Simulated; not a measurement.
**BaHCl: a trial structure relaxed**

Aim: relax BaHCl from this start, AlClO type (Pmmn, No. 59), and see where it ends.

Computed with an electronic-structure code (DFT PBE, scalar-relativistic, plane waves, PAW, unless a step's input says otherwise).

1 further run of the same task is left out (it didn't finish).

## (1) The system as given

It takes space group Pmmn (No. 59, orthorhombic). Conventional cell: a = 4.037 Å, b = 4.048 Å, c = 8.577 Å, α = 90.00°, β = 90.00°, γ = 90.00°. Ba (site symmetry mm2) is surrounded by 4 Cl at 2.03 to 2.31 Å and 2 H at 2.82 Å. Around H (site symmetry mm2) lie 2 Ba at 2.82 Å. Cl (site symmetry mm2) is surrounded by 4 Ba at 2.03 to 2.31 Å.

Coordinates:

```
CELL_PARAMETERS angstrom
4.03666 0.00000 0.00000
0.00000 4.04784 0.00000
0.00000 0.00000 8.57651
ATOMIC_POSITIONS crystal
Ba 0.00000 0.50000 0.07000
Ba 0.50000 0.00000 0.93000
H 0.50000 0.50000 0.30000
H 0.00000 0.00000 0.70000
Cl 0.50000 0.50000 0.94000
Cl 0.00000 0.00000 0.06000
```

## (2) A first look at the start

Contents of input.yaml:

```yaml
crystal:
  lattice:
    - [4.0366608172, 0.0, 0.0]
    - [0.0, 4.0478427031, 0.0]
    - [0.0, 0.0, 8.5765065008]
  atoms:
    - { symbol: Ba, position: [0.0, 0.5, 0.07] }
    - { symbol: Ba, position: [0.5, 0.0, 0.93] }
    - { symbol: H, position: [0.5, 0.5, 0.3] }
    - { symbol: H, position: [0.0, 0.0, 0.7] }
    - { symbol: Cl, position: [0.5, 0.5, 0.94] }
    - { symbol: Cl, position: [0.0, 0.0, 0.06] }
basis:
  ecutwfc: 420
kpoints:
  mp_grid: { grid: [4, 4, 2] }
hamiltonian:
  xc: pbe
scf:
  occupations: { method: gaussian, width: 0.1 }
  lower_state_search: "off"
output:
  forces: true
  stress: true
  eigenvalues: true
```

The run is started by

```bash
$ dft run input.yaml --threads 1 --pin off --max-ram 2560MiB --backend cpu --events-out ev --progress --plain --runs-dir out
```

Output, shortened:

```text
[...]
SCF converged after 10 iterations
Free energy (F): -14061.645061 eV
[...]
E sigma→0 (E₀):  -14061.635222 eV
Entropy (-TS):   -0.019678 eV (-3.280 meV/atom)
Fermi energy:    5.249644 eV
[...]
--- Forces (eV/Å), atoms counted from 1 ---
  atom   1  Ba     0.00000000     0.00000000     9.39556644
  atom   2  Ba     0.00000000    -0.00000000    -9.39556644
  atom   3  H      0.00000000    -0.00000000    -1.14343865
  atom   4  H      0.00000000     0.00000000     1.14343865
  atom   5  Cl     0.00000000    -0.00000000    -6.27146566
  atom   6  Cl     0.00000000     0.00000000     6.27146566
[...]
--- Stress (GPa, compression-positive) ---
       68.754488      -0.000000       0.000000
       -0.000000     166.227878       0.000000
        0.000000       0.000000      13.392699
  P = ⅓ Tr σ = 82.7917 GPa (827.917 kbar)
--- Band table (eV; the first three rows and the last of 18) ---
  k-point 0: bands = ["-25.1284", "-22.1323", "-14.7649", "-14.2116", "-11.7628", "-11.6484", "-11.1167", "-7.8314", "-7.4017", "-6.7973", "-2.1678", "-0.9682", "-0.8007", "2.7906", "2.9443", "3.7263", "4.9908", "5.3137", "6.4647", "7.4775", "7.7303", "8.3432", "8.6841", "10.3420"]
[...]
```

It took 5.2 s on 1 thread of Arm Neoverse V2, shared host; peak memory 0.37 GiB.

Read-out: pressure 82.8 GPa, largest force 9.40 eV/Å, gap on this mesh none (metal). With stress or forces this large, a rough relaxation on a coarse mesh goes ahead of the careful one.

(Continued in part 2 of 3.)
